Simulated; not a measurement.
# Te3F2: one candidate structure, part 2 of 4

Where does Te3F2 go from the start given, anti-corundum type (R-3c, No. 167)?

DFT PBE, scalar-relativistic, plane waves, PAW.

**3. A loose first relaxation**

Contents of input.yaml:

```yaml
crystal:
  lattice:
    - [3.383130415, 1.9532512558, 6.157805402]
    - [-3.383130415, 1.9532512558, 6.157805402]
    - [0.0, -3.9065025117, 6.157805402]
  atoms:
    - { symbol: Te, position: [0.05625, 0.44375, 0.75] }
    - { symbol: Te, position: [0.75, 0.05625, 0.44375] }
    - { symbol: Te, position: [0.44375, 0.75, 0.05625] }
    - { symbol: Te, position: [0.94375, 0.55625, 0.25] }
    - { symbol: Te, position: [0.25, 0.94375, 0.55625] }
    - { symbol: Te, position: [0.55625, 0.25, 0.94375] }
    - { symbol: F, position: [0.85218, 0.85218, 0.85218] }
    - { symbol: F, position: [0.64782, 0.64782, 0.64782] }
    - { symbol: F, position: [0.14782, 0.14782, 0.14782] }
    - { symbol: F, position: [0.35218, 0.35218, 0.35218] }
basis:
  ecutwfc: 420
kpoints:
  mp_grid: { grid: [3, 3, 3] }
hamiltonian:
  xc: pbe
scf:
  occupations: { method: gaussian, width: 0.1 }
  lower_state_search: "off"
output:
  forces: true
  stress: true
  eigenvalues: true
relax:
  adjacent_minimum: "off"
  f_tol: 0.04
  max_steps: 70
  cell: { stress_tol: 0.4 }
```

The run is started by

```
$ dft run input.yaml --threads 1 --pin off --max-ram 2560MiB --backend cpu --events-out ev --progress --plain --runs-dir out
```

Log:

```text
Warning: RAYON_NUM_THREADS=1 ignored (pool sized by the plan → 1); use --threads N
Engine: dft, x86_64-unknown-linux-gnu
Pseudopotentials: kind: paw
Pseudopotential: Te, paw, valence charge 16, recommended cutoff 420 eV (normal), Te.paw
Pseudopotential: F, paw, valence charge 7, recommended cutoff 420 eV (normal), F.paw
Functional definition: PBE
  parameter kappa = 0.804
  parameter beta = 0.06672455060314922
  exchange = pbe_x(kappa = kappa, mu = beta*pi^2/3)
  correlation = pbe_c(beta = beta)
Crystal: 10 atoms, lattice volume = 244.149 Å³
Basis set: ecut = 420 eV, 4743 PW (Γ), exchange–correlation on 100×100×100 points (8 copies of the dense FFT grid, shifted against one another)
Bands: 75, of which v1, the nominal top of the filled ones, is band 62 counted from 1 (61 counted from 0)
Symmetry: 12 space group operations
Space group: R-3c (ITA 167), of the structure as read, at distance tolerance 6.3e-5 Å
k-points: 6 of 27
Non-local potential: Te, projectors of the file, l = 0: 2, l = 1: 2, l = 2: 2, l = 3: 2
Non-local potential: F, projectors of the file, l = 0: 2, l = 1: 2, l = 2: 1
PAW form: soft (Blöchl's): semilocal exchange-correlation on the pseudo side does not see the compensation charge
PAW one-centre angular grid: Te, 590 points (default); XC on 64 Gauss nodes
PAW one-centre angular grid: F, 110 points (default); XC on 64 Gauss nodes
Initial density: superposition of atomic densities (neutral atoms: chi_scale 0, normalization atom), corrected by the library's trained network
Initial wavefunctions: pseudopotential atomic-orbital guess
Functional: x = pbe(κ = 0.804, μ = 0.2195149727645171), c = pbe(β = 0.06672455060314922)
SCF iter   1: F=—  HF=-45102.380451 eV  |F-HF|=—  |Δ(HF+E_count)|=         —  Δρ=8.43e-3  dr2=1.99e-1  ethr=1.77e-3  ⟨swp⟩=7.3  Hψ=1770  notcnv=0  defer=6
preconditioner: auto → LDOS  [metal: Δε(μ)=0.030 eV  Ē_g=7.901 eV  σ=0.100 eV  W_gap=0.17  n_scr=58 (ndim 8)  ℏωp=17.8 eV  f_vac=0.016  D(μ)=17.39/eV (n_scr^D=192)  β→1.0]
SCF iter   2: F=—  HF=-45102.352099 eV  |F-HF|=—  |Δ(HF+E_count)|=   2.84e-2  Δρ=3.61e-3  dr2=3.73e-2  ethr=1.60e-4  ⟨swp⟩=2.2  Hψ=688  notcnv=0  defer=17
SCF iter   3: F=—  HF=-45102.348704 eV  |F-HF|=—  |Δ(HF+E_count)|=   3.40e-3  Δρ=2.38e-3  dr2=1.64e-2  ethr=3.01e-5  ⟨swp⟩=3.0  Hψ=822  notcnv=0  defer=17
SCF iter   4: F=—  HF=-45102.345972 eV  |F-HF|=—  |Δ(HF+E_count)|=   2.73e-3  Δρ=8.40e-4  dr2=2.06e-3  ethr=1.32e-5  ⟨swp⟩=2.0  Hψ=798  notcnv=0  defer=17
SCF iter   5: F=—  HF=-45102.345436 eV  |F-HF|=—  |Δ(HF+E_count)|=   5.36e-4  Δρ=2.11e-4  dr2=1.08e-4  ethr=1.66e-6  ⟨swp⟩=2.0  Hψ=798  notcnv=0  defer=17
SCF iter   6: F=—  HF=-45102.345472 eV  |F-HF|=—  |Δ(HF+E_count)|=   3.51e-5  Δρ=4.44e-5  dr2=4.81e-6  ethr=8.72e-8  ⟨swp⟩=3.0  Hψ=867  notcnv=0  defer=17
SCF iter   7: F=—  HF=-45102.345415 eV  |F-HF|=—  |Δ(HF+E_count)|=   5.66e-5  Δρ=1.03e-5  dr2=2.13e-7  ethr=3.88e-9  ⟨swp⟩=2.0  Hψ=594  notcnv=0  defer=17
SCF iter   8: F=-45102.345415 eV  HF=-45102.345415 eV  |F-HF|=4.68e-9  |Δ(HF+E_count)|=   1.26e-7  Δρ=2.14e-6  dr2=1.02e-8  ethr=8.06e-11  ⟨swp⟩=12.3  Hψ=2014  notcnv=0
SCF 1 converged in 8 iterations: F = -45102.345415 eV  dr2 = 1.02e-8
relax step   1: F+E_penalty+E_count = -45102.34541513 eV  Δ(F+E_penalty+E_count) = +0.000e0 eV  max|allowed force component| = 9.063e-1 eV/Å  Δτ_max = 0.0000 Å  P = -3.232 GPa  Ω = 244.149 Å³  (8 SCF iters, dr2 threshold 1.00e-7 eV, accepted)
Crystal: 10 atoms, lattice volume = 228.949 Å³
Basis set: ecut = 420 eV, 4413 PW (Γ), exchange–correlation on 100×100×100 points (8 copies of the dense FFT grid, shifted against one another)
Initial density: handed on by an earlier stage of this run
Initial wavefunctions: those handed on with the density
iter 1 solved again at ethr=2.36e-3 eV; its pass at ethr=3.10e-3 eV (dr2=2.93e0 eV) is discarded
SCF iter   1: F=—  HF=-45105.459714 eV  |F-HF|=—  |Δ(HF+E_count)|=         —  Δρ=3.39e-2  dr2=2.98e0  ethr=2.36e-3  ⟨swp⟩=1.2  Hψ=2179  notcnv=0
preconditioner: auto → LDOS  [metal: Δε(μ)=0.091 eV  Ē_g=8.162 eV  σ=0.100 eV  W_gap=0.47  n_scr=58 (ndim 8)  ℏωp=18.4 eV  f_vac=0.018  D(μ)=9.32/eV (n_scr^D=70)  β→1.0]
SCF iter   2: F=—  HF=-45104.930754 eV  |F-HF|=—  |Δ(HF+E_count)|=   5.29e-1  Δρ=2.26e-2  dr2=1.32e0  ethr=2.36e-3  ⟨swp⟩=3.8  Hψ=1073  notcnv=0  defer=5
SCF iter   3: F=—  HF=-45104.544973 eV  |F-HF|=—  |Δ(HF+E_count)|=   3.86e-1  Δρ=4.87e-3  dr2=8.33e-2  ethr=1.06e-3  ⟨swp⟩=3.0  Hψ=963  notcnv=0  defer=30
SCF iter   4: F=—  HF=-45104.525087 eV  |F-HF|=—  |Δ(HF+E_count)|=   1.99e-2  Δρ=1.61e-3  dr2=6.78e-3  ethr=6.72e-5  ⟨swp⟩=2.0  Hψ=840  notcnv=0  defer=30
SCF iter   5: F=—  HF=-45104.524165 eV  |F-HF|=—  |Δ(HF+E_count)|=   9.22e-4  Δρ=4.10e-4  dr2=3.94e-4  ethr=5.47e-6  ⟨swp⟩=3.0  Hψ=854  notcnv=0  defer=30
SCF iter   6: F=—  HF=-45104.524149 eV  |F-HF|=—  |Δ(HF+E_count)|=   1.56e-5  Δρ=9.59e-5  dr2=1.42e-5  ethr=3.17e-7  ⟨swp⟩=2.0  Hψ=564  notcnv=0  defer=30
SCF iter   7: F=-45104.524155 eV  HF=-45104.524155 eV  |F-HF|=2.42e-7  |Δ(HF+E_count)|=   5.72e-6  Δρ=1.84e-5  dr2=6.22e-7  ethr=8.06e-10  ⟨swp⟩=11.0  Hψ=2316  notcnv=0
SCF 2 converged in 7 iterations: F = -45104.524155 eV  dr2 = 6.22e-7
relax step   2: F+E_penalty+E_count = -45104.52415486 eV  Δ(F+E_penalty+E_count) = -2.179e0 eV  max|allowed force component| = 1.387e0 eV/Å  Δτ_max = 0.1949 Å  P = -0.377 GPa  Ω = 228.949 Å³  energy of the carried Pulay correction = +2.141e-2 eV  (7 SCF iters, dr2 threshold 1.00e-6 eV, accepted)
Crystal: 10 atoms, lattice volume = 227.124 Å³
Basis set: ecut = 420 eV, 4449 PW (Γ), exchange–correlation on 100×100×100 points (8 copies of the dense FFT grid, shifted against one another)
iter 1 solved again at ethr=2.11e-3 eV; its pass at ethr=3.10e-3 eV (dr2=2.61e0 eV) is discarded
SCF iter   1: F=—  HF=-45107.702250 eV  |F-HF|=—  |Δ(HF+E_count)|=         —  Δρ=3.09e-2  dr2=2.69e0  ethr=2.11e-3  ⟨swp⟩=1.3  Hψ=2240  notcnv=0
preconditioner: auto → LDOS  [metal: Δε(μ)=0.058 eV  Ē_g=8.546 eV  σ=0.100 eV  W_gap=0.30  n_scr=58 (ndim 8)  ℏωp=18.4 eV  f_vac=0.032  D(μ)=10.02/eV (n_scr^D=88)  β→1.0]
SCF iter   2: F=—  HF=-45107.337716 eV  |F-HF|=—  |Δ(HF+E_count)|=   3.65e-1  Δρ=2.42e-2  dr2=1.64e0  ethr=2.11e-3  ⟨swp⟩=4.3  Hψ=1019  notcnv=0
SCF iter   3: F=—  HF=-45106.811167 eV  |F-HF|=—  |Δ(HF+E_count)|=   5.27e-1  Δρ=3.77e-3  dr2=4.10e-2  ethr=1.32e-3  ⟨swp⟩=3.5  Hψ=977  notcnv=0  defer=10
SCF iter   4: F=—  HF=-45106.802691 eV  |F-HF|=—  |Δ(HF+E_count)|=   8.48e-3  Δρ=1.15e-3  dr2=4.84e-3  ethr=3.31e-5  ⟨swp⟩=2.0  Hψ=880  notcnv=0  defer=10
SCF iter   5: F=—  HF=-45106.803237 eV  |F-HF|=—  |Δ(HF+E_count)|=   5.46e-4  Δρ=2.61e-4  dr2=2.31e-4  ethr=3.90e-6  ⟨swp⟩=2.0  Hψ=567  notcnv=0  defer=10
SCF iter   6: F=—  HF=-45106.803213 eV  |F-HF|=—  |Δ(HF+E_count)|=   2.37e-5  Δρ=1.28e-4  dr2=2.12e-5  ethr=1.86e-7  ⟨swp⟩=2.0  Hψ=596  notcnv=0  defer=10
SCF iter   7: F=-45106.803212 eV  HF=-45106.803212 eV  |F-HF|=3.74e-8  |Δ(HF+E_count)|=   1.14e-6  Δρ=1.90e-5  dr2=8.47e-7  ethr=8.06e-10  ⟨swp⟩=9.7  Hψ=2418  notcnv=0
SCF 3 converged in 7 iterations: F = -45106.803212 eV  dr2 = 8.47e-7
relax step   3: F+E_penalty+E_count = -45106.80321167 eV  Δ(F+E_penalty+E_count) = -2.279e0 eV  max|allowed force component| = 1.190e0 eV/Å  Δτ_max = 0.1956 Å  P = +3.242 GPa  Ω = 227.124 Å³  energy of the carried Pulay correction = +2.408e-2 eV  (7 SCF iters, dr2 threshold 1.00e-6 eV, accepted)
[... 12 lines left out ...]
relax step   4: F+E_penalty+E_count = -45107.90225630 eV  Δ(F+E_penalty+E_count) = -1.099e0 eV  max|allowed force component| = 8.707e-1 eV/Å  Δτ_max = 0.1950 Å  P = +0.608 GPa  Ω = 242.168 Å³  energy of the carried Pulay correction = +2.714e-3 eV  (7 SCF iters, dr2 threshold 1.00e-6 eV, accepted)
[... 12 lines left out ...]
relax step   5: F+E_penalty+E_count = -45108.51167055 eV  Δ(F+E_penalty+E_count) = -6.094e-1 eV  max|allowed force component| = 5.823e-1 eV/Å  Δτ_max = 0.1999 Å  P = +0.160 GPa  Ω = 247.340 Å³  energy of the carried Pulay correction = -4.327e-3 eV  (7 SCF iters, dr2 threshold 1.00e-6 eV, accepted)
[... 13 lines left out ...]
relax step   6: F+E_penalty+E_count = -45108.81033357 eV  Δ(F+E_penalty+E_count) = -2.987e-1 eV  max|allowed force component| = 4.262e-1 eV/Å  Δτ_max = 0.1935 Å  P = -1.889 GPa  Ω = 251.231 Å³  energy of the carried Pulay correction = -9.529e-3 eV  (8 SCF iters, dr2 threshold 1.00e-6 eV, accepted)
[... 12 lines left out ...]
relax step   7: F+E_penalty+E_count = -45108.95052650 eV  Δ(F+E_penalty+E_count) = -1.402e-1 eV  max|allowed force component| = 5.645e-1 eV/Å  Δτ_max = 0.1950 Å  P = +0.649 GPa  Ω = 244.930 Å³  energy of the carried Pulay correction = -1.065e-3 eV  (7 SCF iters, dr2 threshold 1.00e-6 eV, accepted)
[... 11 lines left out ...]
relax step   8: F+E_penalty+E_count = -45109.00578773 eV  Δ(F+E_penalty+E_count) = -5.526e-2 eV  max|allowed force component| = 2.514e-2 eV/Å  Δτ_max = 0.0272 Å  P = -0.136 GPa  Ω = 242.157 Å³  energy of the carried Pulay correction = +2.729e-3 eV  (6 SCF iters, dr2 threshold 1.00e-6 eV, accepted)
[... 12 lines left out ...]
relax step   9: F+E_penalty+E_count = -45109.00860416 eV  Δ(F+E_penalty+E_count) = -2.816e-3 eV  max|allowed force component| = 4.927e-3 eV/Å  Δτ_max = 0.0091 Å  P = -0.070 GPa  Ω = 241.032 Å³  energy of the carried Pulay correction = +4.281e-3 eV  (7 SCF iters, accepted)
Initial wavefunctions: pseudopotential atomic-orbital guess (no wavefunctions were taken with the density)
iter 1 solved again at ethr=1.15e-6 eV; its pass at ethr=3.10e-3 eV (dr2=1.43e-3 eV) is discarded
SCF iter   1: F=—  HF=-45109.007425 eV  |F-HF|=—  |Δ(HF+E_count)|=         —  Δρ=2.41e-4  dr2=1.01e-5  ethr=1.15e-6  ⟨swp⟩=3.0  Hψ=2910  notcnv=0
preconditioner: auto → LDOS  [insulator: Δε(μ)=0.143 eV  Ē_g=8.490 eV  σ=0.100 eV  W_gap=0.69  n_scr=58 (ndim 8)  ℏωp=17.9 eV  f_vac=0.037  D(μ)=3.11/eV (n_scr^D=14)  ε∞_Penn≈5.4  β→1.0]
SCF iter   2: F=—  HF=-45109.008717 eV  |F-HF|=—  |Δ(HF+E_count)|=   1.29e-3  Δρ=2.80e-5  dr2=1.04e-6  ethr=8.14e-9  ⟨swp⟩=2.0  Hψ=642  notcnv=0
SCF iter   3: F=—  HF=-45109.008717 eV  |F-HF|=—  |Δ(HF+E_count)|=   5.63e-9  Δρ=2.44e-5  dr2=9.54e-7  ethr=8.36e-10  ⟨swp⟩=3.0  Hψ=1011  notcnv=0
SCF iter   4: F=—  HF=-45109.008717 eV  |F-HF|=—  |Δ(HF+E_count)|=   1.77e-7  Δρ=9.21e-6  dr2=1.37e-7  ethr=7.70e-10  ⟨swp⟩=2.0  Hψ=500  notcnv=0
SCF iter   5: F=-45109.008717 eV  HF=-45109.008717 eV  |F-HF|=4.73e-9  |Δ(HF+E_count)|=   2.55e-8  Δρ=1.86e-6  dr2=5.36e-9  ethr=5.16e-12  ⟨swp⟩=4.8  Hψ=1873  notcnv=0
SCF 10 converged in 5 iterations: F = -45109.008717 eV  dr2 = 5.36e-9
relax step  10: F+E_penalty+E_count = -45109.00871674 eV  Δ(F+E_penalty+E_count) = -1.126e-4 eV  max|allowed force component| = 4.805e-3 eV/Å  Δτ_max = 0.0000 Å  P = -0.075 GPa  Ω = 241.032 Å³  stress off target by 1.44e-1 GPa  SCF on the basis re-selected at this cell (its energy is not comparable with the rows above)  (5 SCF iters)
basis re-selected at this cell: Δ(F+E_penalty+E_count) = -1.126e-4 eV, ΔP = -0.005 GPa vs the last step (what re-selecting the basis moved, of the pressure what is left beyond the Pulay correction that the steps carried, after the strain that the cell walked since its last selection, with what the two solves' SCF thresholds leave and, on support functions, any second-order correction that the steps lacked; it is no measure of the basis error at this ecutwfc). This SCF's stress stands 1.44e-1 GPa from its target on what of the cell is left free (relax.cell.stress_tol is 4.00e-1 GPa) and its largest allowed force component is 4.80e-3 eV/Å (relax.f_tol is 4.00e-2 eV/Å): within both
SCF converged after 5 iterations
Free energy (F): -45109.008717 eV
Harris-Foulkes:  -45109.008717 eV  (|F-HF|=4.73e-9)
Internal energy: -45108.993186 eV  (E = F + TS)
E sigma→0 (E₀):  -45109.000951 eV
Entropy (-TS):   -0.015531 eV (-1.553 meV/atom)
Fermi energy:    7.299269 eV
--- Per-component energies (eV) ---
  E_band       = -1758.222409
  E_kinetic    = 1898.145139
  E_local      = -9809.003867  (includes V_loc(G=0)·N_el)
  E_nonlocal   = -1571.027271
  E_hartree    = 5642.765504
  E_xc         = -1060.554985
  E_vxc        = -1027.368612  (∫ρ·V_xc dr)
  E_paw        = -28769.793962  (= ΣΔE_a)
  E_vpaw       = -2534.510230  (= ΣTr[D̂ρ^β])
  E_aug_tail   = 0.007257  (compensation charges beyond the density's cutoff)
  E_ewald      = -11439.531002
  E_smearing   = -0.015531  (= −TS)
  E_closure    = -0.000000  (closes the sum)
  Σ components = -45109.008717   (vs F -45109.008717, Δ=0.00e0)
--- Forces (eV/Å), atoms counted from 1 ---
  atom   1  Te    -0.00480471     0.00000000    -0.00000000
  atom   2  Te     0.00240235    -0.00416100    -0.00000000
  atom   3  Te     0.00240235     0.00416100     0.00000000
  atom   4  Te     0.00480471     0.00000000     0.00000000
  atom   5  Te    -0.00240235     0.00416100     0.00000000
  atom   6  Te    -0.00240235    -0.00416100    -0.00000000
  atom   7  F     -0.00000000     0.00000000    -0.00425333
  atom   8  F     -0.00000000    -0.00000000     0.00425333
  atom   9  F      0.00000000    -0.00000000     0.00425333
  atom  10  F      0.00000000     0.00000000    -0.00425333
  max |Σ_I F_I| component: 8.67e-19 eV/Å
--- Stress (GPa, compression-positive) ---
       -0.144181       0.000000      -0.000000
       -0.000000      -0.144181      -0.000000
        0.000000      -0.000000       0.062103
  P = ⅓ Tr σ = -0.0754 GPa (-0.754 kbar)
--- Band table (eV; the first three rows and the last of 6) ---
  k-point 0: bands = ["-30.0114", "-30.0093", "-29.9879", "-29.9879", "-29.9876", "-29.9876", "-29.9162", "-29.9162", "-29.9153", "-29.9153", "-29.9087", "-29.9054", "-29.8642", "-29.8642", "-29.8638", "-29.8638", "-29.8566", "-29.8548", "-29.8493", "-29.8489", "-29.8451", "-29.8451", "-29.8396", "-29.8396", "-29.8344", "-29.8317", "-29.8068", "-29.8068", "-29.8067", "-29.8067", "-14.4830", "-14.4209", "-14.4031", "-14.3623", "-5.7868", "-5.1191", "-2.9752", "-2.9752", "-2.5533", "-2.5533", "2.1593", "2.1593", "2.1734", "2.1962", "2.1962", "3.5968", "3.7889", "3.9352", "3.9352", "4.1294", "4.1294", "4.2444", "4.4309", "4.6906", "5.2217", "5.8006", "5.8006", "6.3539", "6.3539", "6.3632", "7.2224", "7.2224", "8.0382", "8.0382", "8.5910", "9.5070", "10.1639", "10.1639", "10.6931", "10.6931", "13.7874", "13.7874", "13.9054", "14.0433", "14.3998"]
  k-point 1: bands = ["-30.0113", "-30.0103", "-29.9885", "-29.9884", "-29.9876", "-29.9875", "-29.9162", "-29.9160", "-29.9154", "-29.9153", "-29.9078", "-29.9061", "-29.8648", "-29.8648", "-29.8631", "-29.8631", "-29.8557", "-29.8547", "-29.8485", "-29.8483", "-29.8444", "-29.8444", "-29.8407", "-29.8407", "-29.8335", "-29.8322", "-29.8072", "-29.8072", "-29.8067", "-29.8067", "-14.4621", "-14.4253", "-14.4034", "-14.3773", "-5.7077", "-5.3920", "-2.9005", "-2.7408", "-2.6868", "-2.5218", "2.2372", "2.4212", "2.6609", "2.6915", "2.7555", "2.8678", "2.9101", "3.7552", "3.7752", "3.9354", "4.2719", "4.3957", "4.7981", "4.8780", "5.5265", "5.6216", "5.6559", "5.8852", "6.1581", "6.2617", "6.8928", "7.2081", "7.4718", "7.8014", "9.1544", "9.3919", "10.0611", "10.2285", "10.6680", "10.8098", "13.4786", "13.6087", "13.7064", "13.9980", "14.2446"]
  k-point 2: bands = ["-30.0112", "-30.0102", "-29.9883", "-29.9883", "-29.9878", "-29.9875", "-29.9163", "-29.9158", "-29.9155", "-29.9154", "-29.9077", "-29.9061", "-29.8652", "-29.8644", "-29.8635", "-29.8626", "-29.8558", "-29.8548", "-29.8485", "-29.8483", "-29.8441", "-29.8439", "-29.8411", "-29.8408", "-29.8337", "-29.8323", "-29.8072", "-29.8072", "-29.8068", "-29.8068", "-14.4603", "-14.4234", "-14.4053", "-14.3790", "-5.7055", "-5.3742", "-3.1092", "-2.7759", "-2.5789", "-2.4367", "2.3446", "2.3944", "2.5988", "2.7448", "2.7926", "2.9328", "3.0930", "3.7596", "3.9163", "3.9393", "4.1694", "4.3665", "4.8751", "5.1794", "5.3512", "5.3819", "5.5509", "5.7119", "6.1375", "6.3918", "6.4267", "6.8565", "7.4508", "7.9612", "9.4704", "9.5018", "9.8559", "10.2581", "10.5919", "10.8028", "13.4631", "13.6965", "13.9635", "14.4204", "14.5579"]
  k-point 5: bands = ["-30.0107", "-30.0107", "-29.9883", "-29.9882", "-29.9878", "-29.9876", "-29.9160", "-29.9158", "-29.9156", "-29.9154", "-29.9069", "-29.9069", "-29.8651", "-29.8644", "-29.8635", "-29.8625", "-29.8553", "-29.8553", "-29.8484", "-29.8484", "-29.8433", "-29.8429", "-29.8420", "-29.8418", "-29.8330", "-29.8330", "-29.8072", "-29.8072", "-29.8068", "-29.8068", "-14.4457", "-14.4441", "-14.3899", "-14.3883", "-5.5542", "-5.5421", "-3.0167", "-2.8815", "-2.5623", "-2.4600", "2.2829", "2.3904", "2.6907", "2.7913", "2.8519", "3.0705", "3.5862", "3.6662", "3.8322", "3.8637", "4.0061", "4.0751", "4.8328", "5.1566", "5.3452", "5.6284", "5.6540", "5.7851", "6.0621", "6.2039", "6.6114", "6.6290", "7.4999", "7.5156", "9.1425", "9.5992", "10.0058", "10.3447", "10.5384", "10.6906", "13.4712", "13.5904", "14.0549", "14.2456", "14.7094"]
--- Relaxed structure (9 steps of the walk, 9 accepted, 1 SCFs on fresh bases) ---
  F+E_penalty+E_count = -45109.00871674 eV   max|allowed force component| = 4.805e-3 eV/Å   (the final SCF, on the basis selected at the relaxed cell)
  cell:  # Å, volume = 241.0323 Å³
    - [3.315340529449469, 1.9141127471157937, 6.330357908834558]
    - [-3.315340529449469, 1.9141127471157937, 6.330357908834558]
    - [1.6662569511194914e-33, -3.8282254942829876, 6.330357908819016]
  atoms:
    - { symbol: Te, position: [-0.005132531203375812, 0.5051325312033758, 0.7499999999999998] }
    - { symbol: Te, position: [0.7499999999999999, -0.005132531203375645, 0.5051325312033759] }
    - { symbol: Te, position: [0.5051325312033756, 0.7499999999999998, -0.005132531203375756] }
    - { symbol: Te, position: [1.0051325312033756, 0.49486746879662424, 0.25] }
    - { symbol: Te, position: [0.25, 1.0051325312033756, 0.49486746879662413] }
    - { symbol: Te, position: [0.49486746879662435, 0.25000000000000017, 1.0051325312033759] }
    - { symbol: F, position: [0.9169878863781802, 0.9169878863781802, 0.9169878863781802] }
    - { symbol: F, position: [0.5830121136218198, 0.5830121136218198, 0.5830121136218199] }
    - { symbol: F, position: [0.08301211362181991, 0.08301211362181991, 0.0830121136218199] }
    - { symbol: F, position: [0.4169878863781801, 0.4169878863781801, 0.41698788637818013] }
```

Wall time 42 s (1 thread of Intel Xeon 6975P-C (Granite Rapids), shared host); peak memory 0.56 GiB.

Step by step:

| step | energy from step 1 (eV/cell) | largest force component (eV/Å) | pressure (GPa) | volume (Å³) |
| --- | --- | --- | --- | --- |
| 1 | 0.0000 | 0.9063 | -3.23 | 244.15 |
| 2 | -2.1787 | 1.3868 | -0.38 | 228.95 |
| 3 | -4.4578 | 1.1903 | 3.24 | 227.12 |
| 4 | -5.5568 | 0.8707 | 0.61 | 242.17 |
| 5 | -6.1663 | 0.5823 | 0.16 | 247.34 |
| 6 | -6.4649 | 0.4262 | -1.89 | 251.23 |
| 7 | -6.6051 | 0.5645 | 0.65 | 244.93 |
| 8 | -6.6604 | 0.0251 | -0.14 | 242.16 |
| 9 | -6.6632 | 0.0049 | -0.07 | 241.03 |
| 10 | -6.6633 | 0.0048 | -0.08 | 241.03 |

Step 1 is the start. Step 10 repeats the geometry before it on a plane-wave basis chosen anew for that cell, so its energy need not be comparable with the rows above.

Lengths and angles in the start's conventional setting:

|  | before | after | change |
| --- | --- | --- | --- |
| a (Å) | 6.766 | 6.631 | -2.0 % |
| b (Å) | 6.766 | 6.631 | -2.0 % |
| c (Å) | 18.473 | 18.991 | +2.8 % |
| volume (Å³/atom) | 24.41 | 24.10 | -1.3 % |
| shortest distance (Å) | 2.637 | 2.555 | -3.1 % |
| space group (0.01 Å) | R-3c | R-3c | same |

Forces and stress were held to the start's 12 operations: a distortion of lower symmetry was not tested.

(Continued in part 3 of 4.)
